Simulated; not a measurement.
**TlPb2: from a guess to a relaxed structure**

Aim: relax a trial structure of TlPb2 and see where it ends, then test the end with a random kick.

Method: DFT PBE, scalar-relativistic, plane waves, PAW.

## (1) Starting point

It takes space group P6/mmm (No. 191, hexagonal). Conventional cell: a = 5.712 Å, b = 5.712 Å, c = 3.405 Å, α = 90.00°, β = 90.00°, γ = 120.00°. Tl (site symmetry 6/mmm) is surrounded by 2 Tl at 3.41 Å and 12 Pb at 3.71 Å. Around Pb (site symmetry -6m2) lie 5 Pb at 3.30 to 3.41 Å and 6 Tl at 3.71 Å.

Structure file:

```cif
data_structure
_symmetry_space_group_name_H-M 'P 1'
_symmetry_Int_Tables_number 1
_cell_length_a 5.7121
_cell_length_b 5.7121
_cell_length_c 3.4052
_cell_angle_alpha 90.000
_cell_angle_beta 90.000
_cell_angle_gamma 120.000
_cell_volume 96.22
loop_
_atom_site_label
_atom_site_type_symbol
_atom_site_fract_x
_atom_site_fract_y
_atom_site_fract_z
_atom_site_occupancy
Tl1 Tl 0.00000 0.00000 0.00000 1
Pb1 Pb 0.33333 0.66667 0.50000 1
Pb2 Pb 0.66667 0.33333 0.50000 1
```

The start is the relaxed end of an invented cell (made as: species swapped into a database cell of YHg2 (P6/mmm, No. 191)), taken up again for a closer look.

## (2) Probe: one point on a coarse mesh

input.yaml reads:

```yaml
crystal:
  lattice:
    - [5.7120843, 0.0, 0.0]
    - [-2.8560422, 4.9468101, 0.0]
    - [0.0, 0.0, 3.4051859]
  atoms:
    - { symbol: Tl, position: [0.0, 0.0, 0.0] }
    - { symbol: Pb, position: [0.3333333, 0.6666667, 0.5] }
    - { symbol: Pb, position: [0.6666667, 0.3333333, 0.5] }
basis:
  ecutwfc: 420
kpoints:
  mp_grid: { grid: [6, 6, 6] }
hamiltonian:
  xc: pbe
scf:
  occupations: { method: gaussian, width: 0.1 }
  lower_state_search: "off"
output:
  forces: true
  stress: true
  eigenvalues: true
```

Command:

```sh
dft run input.yaml --threads 1 --pin off --max-ram 3072MiB --backend cpu --events-out ev --progress --plain --runs-dir out
```

The log of the run, cut to the lines that bear on the results:

```text
Warning: RAYON_NUM_THREADS=1 ignored (pool sized by the plan → 1); use --threads N
[...]
Pseudopotentials: kind: paw
Pseudopotential: Tl, paw, valence charge 13, recommended cutoff 420 eV (normal), Tl.paw
Pseudopotential: Pb, paw, valence charge 14, recommended cutoff 420 eV (normal), Pb.paw
Functional definition: PBE
[...]
Crystal: 3 atoms, lattice volume = 96.219 Å³
Basis set: ecut = 420 eV, 1883 PW (Γ), exchange–correlation on 80×80×48 points (8 copies of the dense FFT grid, shifted against one another)
Bands: 25, of which v1, the nominal top of the filled ones, is band 21 counted from 1 (20 counted from 0)
Symmetry: 24 space group operations
Space group: P6/mmm (ITA 191), of the structure as read, at distance tolerance 4.6e-5 Å
[...]
SCF iter   7: F=-35256.913432 eV  HF=-35256.913432 eV  |F-HF|=1.94e-8  |Δ(HF+E_count)|=   3.68e-8  Δρ=5.12e-6  dr2=2.45e-8  ethr=2.44e-10  ⟨swp⟩=4.1  Hψ=2143  notcnv=0
[...]
SCF converged after 7 iterations
Free energy (F): -35256.913432 eV
[...]
E sigma→0 (E₀):  -35256.907651 eV
Entropy (-TS):   -0.011564 eV (-3.855 meV/atom)
Fermi energy:    9.582099 eV
[...]
--- Forces (eV/Å), atoms counted from 1 ---
  atom   1  Tl     0.00000000     0.00000000     0.00000000
  atom   2  Pb     0.00000000    -0.00000000     0.00000000
  atom   3  Pb    -0.00000000     0.00000000     0.00000000
[...]
--- Stress (GPa, compression-positive) ---
        0.754231       0.000000       0.000000
        0.000000       0.754231       0.000000
        0.000000       0.000000      -1.285830
  P = ⅓ Tr σ = 0.0742 GPa (0.742 kbar)
--- Band table (eV; the first three rows and the last of 28) ---
[... band rows left out ...]
[...]
```

It took 3.4 s on 1 thread of Arm Neoverse V2, shared host; peak memory 0.36 GiB.

The probe gives pressure 0.1 GPa, largest force 0.00 eV/Å, gap on this mesh none (metal). The coarse relaxation is skipped.

## (3) Final relaxation

Edit input.yaml of step 2 so:

```diff
@@ -12,3 +12,3 @@
 kpoints:
-  mp_grid: { grid: [6, 6, 6] }
+  mp_grid: { grid: [12, 12, 14] }
 hamiltonian:
@@ -17,3 +17,2 @@
   occupations: { method: gaussian, width: 0.1 }
-  lower_state_search: "off"
 output:
@@ -22 +21,10 @@
   eigenvalues: true
+  write_density: true
+  write_potential: true
+  elf: true
+  volumetric_format: npy
+relax:
+  adjacent_minimum: "off"
+  f_tol: 0.01
+  max_steps: 80
+  cell: { stress_tol: 0.05 }
```

Command:

```sh
dft run input.yaml --threads 1 --pin off --max-ram 3072MiB --backend cpu --events-out ev --progress --plain --runs-dir out
```

The log of the run, cut to the lines that bear on the results:

```text
Warning: RAYON_NUM_THREADS=1 ignored (pool sized by the plan → 1); use --threads N
[...]
[... 4 set-up lines as earlier in the session ...]
[...]
Crystal: 3 atoms, lattice volume = 96.219 Å³
[...]
  F+E_penalty+E_count = -35256.89772236 eV   max|allowed force component| = 6.168e-17 eV/Å   (the final SCF, on the basis selected at the relaxed cell)
  cell:  # Å, volume = 96.2190 Å³
    - [5.71208429286496, 2.8867513543655836e-8, 0.0]
    - [-2.85604217143248, 4.94681009174537, 0.0]
    - [0.0, 0.0, 3.4051859]
  atoms:
    - { symbol: Tl, position: [0.0, 0.0, 0.0] }
    - { symbol: Pb, position: [0.3333333333333333, 0.6666666666666666, 0.4999999999999999] }
    - { symbol: Pb, position: [0.6666666666666667, 0.3333333333333333, 0.4999999999999999] }
```

It took 38 s on 1 thread of Arm Neoverse V2, shared host; peak memory 0.57 GiB.

Relaxation path:

```
step  E - E(step 1) (eV/cell)  largest force component (eV/Å)  pressure (GPa)  volume (Å³)
   1                   0.0000                          0.0000           -0.02        96.22
   2                   0.0000                          0.0000           -0.02        96.22
```

Step 1 is the start. Step 2 repeats the geometry before it on a plane-wave basis chosen anew for that cell, so its energy need not be comparable with the rows above.

|  | before | after | change |
| --- | --- | --- | --- |
| a (Å) | 5.712 | 5.712 | 0.0 % |
| b (Å) | 5.712 | 5.712 | 0.0 % |
| c (Å) | 3.405 | 3.405 | 0.0 % |
| volume (Å³/atom) | 32.07 | 32.07 | 0.0 % |
| shortest distance (Å) | 3.298 | 3.298 | 0.0 % |
| space group (0.01 Å) | P6/mmm | P6/mmm | same |

The run keeps the 24 symmetry operations of the start, so it could not have lowered the symmetry.

Density in a lattice plane of the grid's cell (edges 5.71 and 5.71 Å, at 0.500 of the third edge), which holds Pb.

Ten even steps from ' ' (0.06 e/Å³) to '@' (9.55 e/Å³):
```
                                                
                                                
                    ..                          
              ....::::....                      
            ..--++++==--..                      
          ..--**@@%%++::..                      
          ::++%%@@##==..                        
        ..--++****==::                          
        ..::----::..                            
          ......                  ......        
                              ..::----::..      
                            ::==****++--..      
                          ..==##@@%%++::        
                        ..::++%%@@**--..        
                        ..--==++++--..          
                        ....::::....            
                            ..                  
                                                
                                                
                                                
```
Columns run along the first of these edges and rows up along the second, over one cell in 24 and 20 even steps from the bottom left corner. Atoms in the plane (fractional): Pb at (0.33, 0.67), Pb at (0.67, 0.33).

ELF in the same plane.

Ten even steps from ' ' (0.00) to '@' (0.41):
```
------------==++**####%%%%####**++--------------
----------==**##%%%%%%%%%%%%%%##++--------------
--------==**%%@@@@@@@@@@@@@@%%##++--------------
------++##%%@@@@%%##**%%@@@@%%##++--------------
--==++##%%@@@@**::..::**@@@@%%##++==------------
==++##%%@@@@++..    ..**@@@@%%**++==============
++**%%@@@@##..      --%%@@%%##**++++********++++
**##%%@@@@++..  ..==%%@@%%%%########%%%%%%%%####
####%%@@@@##++++##@@@@%%%%####%%%%@@@@@@@@%%%%##
####%%@@@@@@@@@@@@@@%%######%%@@@@@@@@@@@@@@%%##
####%%%%@@@@@@@@%%%%####%%%%@@@@##++++##@@@@%%##
**####%%%%%%%%########%%%%@@%%==..  ..++@@@@%%##
++++++********++++**##%%@@%%--      ..##@@@@%%**
================++**%%@@@@**..    ..++@@@@%%##++
--------------==++##%%@@@@**::..::**@@@@%%##++==
----------------++##%%@@@@%%**##%%@@@@%%##++----
----------------++##%%@@@@@@@@@@@@@@%%**==------
----------------++##%%%%%%%%%%%%%%##**==--------
----------------++**####%%%%####**++==----------
--------------==++**##########**++==------------
```
Columns run along the first of these edges and rows up along the second, over one cell in 24 and 20 even steps from the bottom left corner. Atoms in the plane (fractional): Pb at (0.33, 0.67), Pb at (0.67, 0.33).

Both are smooth fields of the valence electrons: close to the nuclei they are not physical.

## (4) A further run, with the input changed

input.yaml reads:

```yaml
crystal:
  lattice:
    - [5.7120842929, 2.89e-08, 0.0]
    - [-2.8560421714, 4.9468100917, 0.0]
    - [0.0, 0.0, 3.4051859]
  atoms:
    - { symbol: Tl, position: [0.0, 0.0, 0.0] }
    - { symbol: Pb, position: [0.3333333333, 0.6666666667, 0.5] }
    - { symbol: Pb, position: [0.6666666667, 0.3333333333, 0.5] }
basis:
  ecutwfc: "20 eV"
kpoints:
  mp_grid: { grid: [12, 12, 14] }
hamiltonian:
  xc: pbe
scf:
  occupations: { method: gaussian, width: 0.1 }
  max_iter: 50
output:
  forces: true
  eigenvalues: true
  stress: true
```

Command:

```sh
dft run input.yaml --threads 1 --pin off --max-ram 3072MiB --backend cpu --events-out ev --progress --plain --runs-dir out
```

The log of the run:

```text
Error: inconsistent input (basis.ecutwfc, kpoints): the smallest per-k basis holds n_pw = 14 plane waves (k-point 5, counted from 0 among those solved) but the deck needs at least 22 band(s) per channel, and no run solves more bands than the smallest per-k basis has plane waves; raise basis.ecutwfc until the smallest per-k basis, which caps the automatic band count, holds at least 22 plane waves
```

Wall time 0.54 s (1 thread of Arm Neoverse V2, shared host); peak memory 0.075 GiB.

## (5) Reading the log

The program refused the input before any cycle. It says: «inconsistent input (basis.ecutwfc, kpoints): the smallest per-k basis holds n_pw = 14 plane waves (k-point 5, counted from 0 among those solved) but the deck needs at least 22 band(s) per channel ...»

In the input, basis.ecutwfc is 20 eV. With so few plane waves the basis is incomplete by a wide margin. At this value the smallest basis holds 14 plane waves, fewer than the 22 bands to be solved.

The cure: set basis.ecutwfc to 420.

## (6) Kick test: the unmoved cell on a coarse mesh

input.yaml reads:

```yaml
crystal:
  lattice:
    - [0.0, 0.0, -3.4051859]
    - [2.8560421714, -4.9468100917, 0.0]
    - [-8.5681264143, -4.9468101495, 0.0]
  atoms:
    - { symbol: Tl, position: [0.0, 0.0, 0.0] }
    - { symbol: Tl, position: [0.0, 0.5, 0.5] }
    - { symbol: Pb, position: [0.5, 0.5, 0.8333333333] }
    - { symbol: Pb, position: [0.5, 0.0, 0.3333333333] }
    - { symbol: Pb, position: [0.5, 0.0, 0.6666666667] }
    - { symbol: Pb, position: [0.5, 0.5, 0.1666666667] }
basis:
  ecutwfc: 420
kpoints:
  mp_grid: { grid: [6, 4, 2] }
hamiltonian:
  xc: pbe
scf:
  occupations: { method: gaussian, width: 0.2 }
  lower_state_search: "off"
output:
  forces: true
  stress: true
  eigenvalues: true
```

Command:

```sh
dft run input.yaml --threads 1 --pin off --max-ram 3072MiB --backend cpu --events-out ev --progress --plain --runs-dir out
```

The log of the run, cut to the lines that bear on the results:

```text
[...]
SCF converged after 6 iterations
Free energy (F): -70514.040418 eV
[...]
E sigma→0 (E₀):  -70514.010285 eV
Entropy (-TS):   -0.060266 eV (-10.044 meV/atom)
Fermi energy:    9.708245 eV
[...]
--- Forces (eV/Å), atoms counted from 1 ---
  atom   1  Tl     0.00000000     0.00000000    -0.00000000
  atom   2  Tl     0.00000000     0.00000000     0.00000000
  atom   3  Pb     0.00817555     0.00472016    -0.00000000
  atom   4  Pb     0.00817555     0.00472016    -0.00000000
  atom   5  Pb    -0.00817555    -0.00472016     0.00000000
  atom   6  Pb    -0.00817555    -0.00472016     0.00000000
[...]
--- Stress (GPa, compression-positive) ---
       -0.107664       0.004105      -0.000000
        0.004105      -0.112404       0.000000
       -0.000000       0.000000      -0.302930
  P = ⅓ Tr σ = -0.1743 GPa (-1.743 kbar)
--- Band table (eV; the first three rows and the last of 24) ---
[...]
```

Run time: 9 s. Hardware: 1 thread of Arm Neoverse V2, shared host; peak memory 0.49 GiB.

The cell holds 6 atoms, 2 times the relaxed one.

(Part 1 of 3 ends here.)
